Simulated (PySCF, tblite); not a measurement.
# C24H29F3O: electronic excitations, NMR shifts

Wanted: electronic excitations, NMR shifts for C24H29F3O (`C=Cc1ccc(OCc2c(F)cc(CCCCCCCCC)cc2F)cc1F`).

Computed with tblite 0.8.0 and PySCF 2.14.0 and routines of our own; the level stands in each step. Atoms count from 0.

## 1. The system as given

57 atoms, charge 0, multiplicity 1; geometry from: force field, distance geometry or constructed start.

## 2. Optimising the geometry with GFN2-xTB

The job: settings as JSON, then the geometry in Å.

```
{"job": {"kind": "relax", "xc": "GFN2-xTB", "basis": "xTB"}, "charge": 0, "multiplicity": 1}
C    -11.522600     0.957600     0.310300
C    -10.632500     0.955700    -0.688000
C     -9.172700     0.802500    -0.496200
C     -8.449500     0.133900    -1.491800
C     -7.059700    -0.024600    -1.377600
C     -6.376900     0.507200    -0.291100
O     -5.027500     0.433400    -0.068300
C     -4.239400    -0.265400    -1.027600
C     -2.812000    -0.232200    -0.577500
C     -2.301900    -1.217600     0.262600
F     -3.077500    -2.242300     0.640900
C     -0.981500    -1.178000     0.710100
C     -0.141200    -0.122000     0.336300
C      1.296900    -0.076900     0.795900
C      2.226600    -0.798700    -0.170600
C      3.678200    -0.750400     0.319000
C      4.614500    -1.473100    -0.658500
C      6.061700    -1.555700    -0.169700
C      6.748800    -0.185700    -0.079000
C      8.227000    -0.332200     0.303400
C      8.909600     1.032800     0.394000
C     10.376600     0.890200     0.771300
C     -0.643400     0.877800    -0.504500
C     -1.974200     0.809400    -0.950600
F     -2.422400     1.786800    -1.754900
C     -7.094400     1.193900     0.694400
C     -8.469400     1.345800     0.582900
F     -9.104100     2.035100     1.545500
H    -11.243000     0.857800     1.352900
H    -12.584900     1.067100     0.100400
H    -10.973800     1.042900    -1.708800
H     -8.960100    -0.294500    -2.348200
H     -6.549500    -0.562100    -2.174800
H     -4.327900     0.205000    -2.011000
H     -4.573700    -1.308800    -1.117000
H     -0.620600    -1.970000     1.354600
H      1.605500     0.969900     0.907700
H      1.366400    -0.519600     1.796300
H      2.159100    -0.354700    -1.167900
H      1.909800    -1.846500    -0.274900
H      3.984000     0.294200     0.420100
H      3.758900    -1.217300     1.308800
H      4.255000    -2.498000    -0.813200
H      4.586100    -0.983200    -1.640900
H      6.620100    -2.189700    -0.859500
H      6.091600    -2.044300     0.806900
H      6.672100     0.326900    -1.047400
H      6.246900     0.441700     0.666200
H      8.739200    -0.953400    -0.443400
H      8.306200    -0.850300     1.266300
H      8.404700     1.645200     1.141800
H      8.844000     1.550700    -0.569800
H     10.849100     1.874000     0.831600
H     10.482400     0.398800     1.742300
H     10.920900     0.295900     0.029100
H     -0.025700     1.707300    -0.832900
H     -6.568100     1.619200     1.544500
```

Command:

```sh
OMP_NUM_THREADS=2 python large_run.py task.json out
```

The driver reads the jobs from task.json and runs them one after another.

Standard output:

```text
step      E/eV     max force
  0   -2297.60108    1.310
  1   -2297.67376    0.509
  2   -2297.70006    0.302
  3   -2297.71552    0.184
  4   -2297.72043    0.203
  5   -2297.72301    0.077
  6   -2297.72383    0.061
  7   -2297.72512    0.057
  8   -2297.72546    0.052
  9   -2297.72617    0.038
 10   -2297.72658    0.033
 11   -2297.72690    0.033
 12   -2297.72718    0.036
 13   -2297.72759    0.037
 14   -2297.72817    0.041
 15   -2297.72895    0.046
 16   -2297.72980    0.054
 17   -2297.73057    0.045
 18   -2297.73121    0.038
 19   -2297.73176    0.039
 20   -2297.73234    0.040
 21   -2297.73303    0.054
 22   -2297.73375    0.050
 23   -2297.73438    0.039
 24   -2297.73489    0.038
 25   -2297.73537    0.037
 26   -2297.73588    0.037
 27   -2297.73646    0.046
 28   -2297.73707    0.052
 29   -2297.73766    0.052
 30   -2297.73822    0.038
 31   -2297.73872    0.031
 32   -2297.73915    0.030
 33   -2297.73950    0.029
 34   -2297.73981    0.029
 35   -2297.74012    0.024
 36   -2297.74042    0.026
 37   -2297.74071    0.028
 38   -2297.74097    0.028
 39   -2297.74119    0.022
 40   -2297.74138    0.022
 41   -2297.74156    0.024
 42   -2297.74176    0.024
 43   -2297.74196    0.031
 44   -2297.74224    0.033
 45   -2297.74254    0.038
 46   -2297.74284    0.031
 47   -2297.74313    0.035
 48   -2297.74342    0.033
 49   -2297.74377    0.038
 50   -2297.74417    0.043
 51   -2297.74455    0.029
 52   -2297.74486    0.026
 53   -2297.74510    0.025
 54   -2297.74530    0.028
 55   -2297.74548    0.026
 56   -2297.74562    0.031
 57   -2297.74579    0.020
```

The steps of the relaxation:

```tsv
step	energy from step 0 (eV)	largest force (eV/Å)
0	0.0000	1.3108
1	-0.0727	0.5088
2	-0.0990	0.3021
3	-0.1144	0.1835
4	-0.1193	0.2032
5	-0.1219	0.0767
6	-0.1227	0.0610
7	-0.1240	0.0569
8	-0.1244	0.0515
12	-0.1261	0.0361
16	-0.1287	0.0539
20	-0.1313	0.0404
24	-0.1338	0.0387
28	-0.1360	0.0515
32	-0.1381	0.0309
36	-0.1393	0.0257
40	-0.1403	0.0222
44	-0.1412	0.0332
48	-0.1423	0.0328
53	-0.1440	0.0246
54	-0.1442	0.0290
55	-0.1444	0.0253
56	-0.1445	0.0307
57	-0.1447	0.0198
```

Close pairs (by a distance rule), those that changed most:

```tsv
bond	before (Å)	after (Å)	change (Å)
C22–C23	1.405	1.381	-0.025
C1–C2	1.480	1.457	-0.023
C3–C4	1.403	1.381	-0.022
C5–O6	1.370	1.355	-0.015
C9–C11	1.395	1.381	-0.013
C12–C13	1.510	1.497	-0.013
C11–C12	1.400	1.389	-0.012
C0–H29	1.088	1.077	-0.011
```

The next job starts from the end point, and lists it.

## 3. Electronic excitations: TDA PBE/def2-SVP

The job: settings as JSON, then the geometry in Å.

```
{"job": {"kind": "uv", "basis": "def2-SVP", "grid": 1, "kgrid": 0, "vcut": 1.5, "nstates": 8, "ntriplets": 3, "tda": true, "delta": ["ip_vertical"], "pop": true, "xc": "PBE"}, "charge": 0, "multiplicity": 1}
C    -11.493727     1.102889     0.313227
C    -10.596363     0.836944    -0.628751
C     -9.148553     0.761708    -0.481893
C     -8.396691     0.164708    -1.494678
C     -7.025210     0.017389    -1.424415
C     -6.334512     0.490482    -0.312977
O     -4.996608     0.397855    -0.120325
C     -4.215294    -0.285202    -1.086484
C     -2.790330    -0.245885    -0.608943
C     -2.265775    -1.211653     0.241740
F     -3.042459    -2.252288     0.596069
C     -0.972904    -1.158157     0.725303
C     -0.144135    -0.102273     0.368985
C      1.275044    -0.049210     0.843080
C      2.198695    -0.777274    -0.141834
C      3.650713    -0.740572     0.323506
C      4.574279    -1.454356    -0.661397
C      6.019933    -1.546017    -0.171533
C      6.716132    -0.188513    -0.093078
C      8.186478    -0.325590     0.293241
C      8.889624     1.026324     0.389092
C     10.358116     0.872154     0.765161
C     -0.637176     0.877728    -0.482408
C     -1.933899     0.794522    -0.948861
F     -2.381252     1.753277    -1.781210
C     -7.051044     1.121983     0.703617
C     -8.419126     1.243194     0.609600
F     -9.043322     1.873811     1.627062
H    -11.234690     1.312262     1.335060
H    -12.545081     1.113662     0.079867
H    -10.940764     0.616692    -1.632324
H     -8.914804    -0.207078    -2.366537
H     -6.508824    -0.462240    -2.240596
H     -4.291945     0.213237    -2.061253
H     -4.551650    -1.326003    -1.179193
H     -0.623792    -1.939315     1.381747
H      1.596792     0.989246     0.931313
H      1.358665    -0.518376     1.824106
H      2.118978    -0.309118    -1.125030
H      1.871731    -1.814006    -0.242974
H      3.960609     0.299956     0.432671
H      3.728299    -1.219396     1.302658
H      4.194691    -2.466098    -0.826845
H      4.552620    -0.932778    -1.621527
H      6.580487    -2.187441    -0.856464
H      6.038945    -2.021286     0.812423
H      6.642816     0.308366    -1.063547
H      6.214843     0.441896     0.643400
H      8.697818    -0.945368    -0.447074
H      8.258362    -0.836278     1.256341
H      8.386434     1.643124     1.137449
H      8.812305     1.542497    -0.570637
H     10.843517     1.843141     0.830168
H     10.454030     0.375628     1.728434
H     10.880873     0.276136     0.020175
H     -0.021834     1.710485    -0.783643
H     -6.528124     1.512427     1.561552
```

With the program's defaults for keys left out, this is: TDA PBE/def2-SVP, vertical, gas phase, core orbitals frozen in the response, virtual orbitals cut by energy.

Standard output:

```text
start: PBE on a coarse grid of 45936 points
cycle   1  E = -1303.5499972815  dE =  3.380e+00  |g| = 1.242e+00  |ddm| = 9.040e+00
cycle   2  E = -1302.9890610065  dE =  5.609e-01  |g| = 2.016e+00  |ddm| = 4.206e+00
cycle   3  E = -1303.8946262327  dE = -9.056e-01  |g| = 3.553e-01  |ddm| = 2.782e+00
cycle   4  E = -1303.9238392556  dE = -2.921e-02  |g| = 1.235e-01  |ddm| = 5.809e-01
cycle   5  E = -1303.9271555209  dE = -3.316e-03  |g| = 5.394e-02  |ddm| = 2.018e-01
cycle   6  E = -1303.9278688042  dE = -7.133e-04  |g| = 1.583e-02  |ddm| = 8.405e-02
cycle   7  E = -1303.9279245565  dE = -5.575e-05  |g| = 6.521e-03  |ddm| = 2.536e-02
final grid: 198978 points
cycle   8  E = -1304.1978546340  dE = -7.675e-05  |g| = 3.673e-02  |ddm| = 1.577e-01
cycle   9  E = -1304.1968934865  dE =  9.611e-04  |g| = 7.502e-02  |ddm| = 1.218e-01
cycle  10  E = -1304.1981435239  dE = -1.250e-03  |g| = 1.088e-02  |ddm| = 8.974e-02
cycle  11  E = -1304.1981746056  dE = -3.108e-05  |g| = 2.219e-03  |ddm| = 1.489e-02
cycle  12  E = -1304.1981769230  dE = -2.317e-06  |g| = 6.863e-04  |ddm| = 3.454e-03
cycle  13  E = -1304.1981770657  dE = -1.427e-07  |g| = 1.929e-04  |ddm| = 1.131e-03
cycle  14  E = -1304.1981771003  dE = -3.458e-08  |g| = 6.697e-05  |ddm| = 3.257e-04
converged SCF energy = -1304.1981771003
Vertical ionisation energy (delta-SCF) = 7.4583 eV   <S^2> = 0.755

Static polarisability (au): isotropic 286.909, principal 196.592 215.307 448.827

Singlet excitations
state   eV       nm        f      main configurations
  1   3.6132    343.1   0.00011   H->L 0.98
  2   4.0065    309.5   0.01915   H->L+2 0.96
  3   4.4652    277.7   0.00908   H->L+3 0.62, H-1->L+1 0.32
  4   4.5751    271.0   0.00004   H-1->L 0.97
  5   4.7411    261.5   0.01895   H-2->L+1 0.94
  6   4.8755    254.3   0.01446   H-3->L+1 0.94
  7   4.9007    253.0   0.82416   H->L+1 0.67, H-4->L+1 0.11
  8   4.9798    249.0   0.00682   H-1->L+2 0.96

Triplet excitations (Tamm-Dancoff, eV): 3.1854 3.5908 3.9047
```

Run time: 44 s. Hardware: 2 threads of Arm Neoverse V2, shared host; peak memory 1.5 GiB.

The orbitals next to the gap, with their largest atomic shares:

```tsv
orbital	eV	atoms
HOMO−4	-6.72	C1 26 %, C0 22 %, O6 20 %
HOMO−3	-6.33	C8 32 %, C12 20 %, C11 8 %
HOMO−2	-6.20	C22 26 %, C11 25 %, C9 15 %
HOMO−1	-6.07	C25 32 %, C26 19 %, C4 16 %
HOMO	-5.10	C0 22 %, C2 17 %, O6 15 %
LUMO	-1.50	C12 29 %, C8 21 %, C23 9 %
LUMO+1	-1.46	C0 25 %, C5 16 %, C3 12 %
LUMO+2	-1.09	C23 23 %, C9 23 %, C11 20 %
LUMO+3	-0.95	C26 25 %, C25 22 %, C3 20 %
```

With each of the 8 states as a Gaussian band of 0.4 eV half-width at 1/e, the curve within the window shown has maxima at 253 nm (ε 35,000) L/(mol cm). Beyond the last state computed it falls off for lack of states. The curve at chosen wavelengths:

nm, ε (L/mol/cm) and a bar:
```
      235      14091 ############
      242      25195 ######################
      249      33421 #############################
      256      34465 ##############################
      263      28771 #########################
      270      20164 ##################
      277      12304 ###########
      284       6831 ######
      291       3682 ###
      298       2110 ##
      305       1387 #
      312       1039 #
      319        825 #
      327        629 #
      334        475 
      341        343 
      348        236 
      355        156 
      362         99 
      369         61 
      376         36 
      383         21 
      390         12 
      397          7 
      404          4 
      411          2
```

Further results of this job:

```tsv
property	computed
dipole moment (D)	4.33
polarisability (Å³)	42.52
HOMO–LUMO gap (eV)	3.60
−ε(HOMO) (eV)	5.10
```

[end of part 1 of 2]
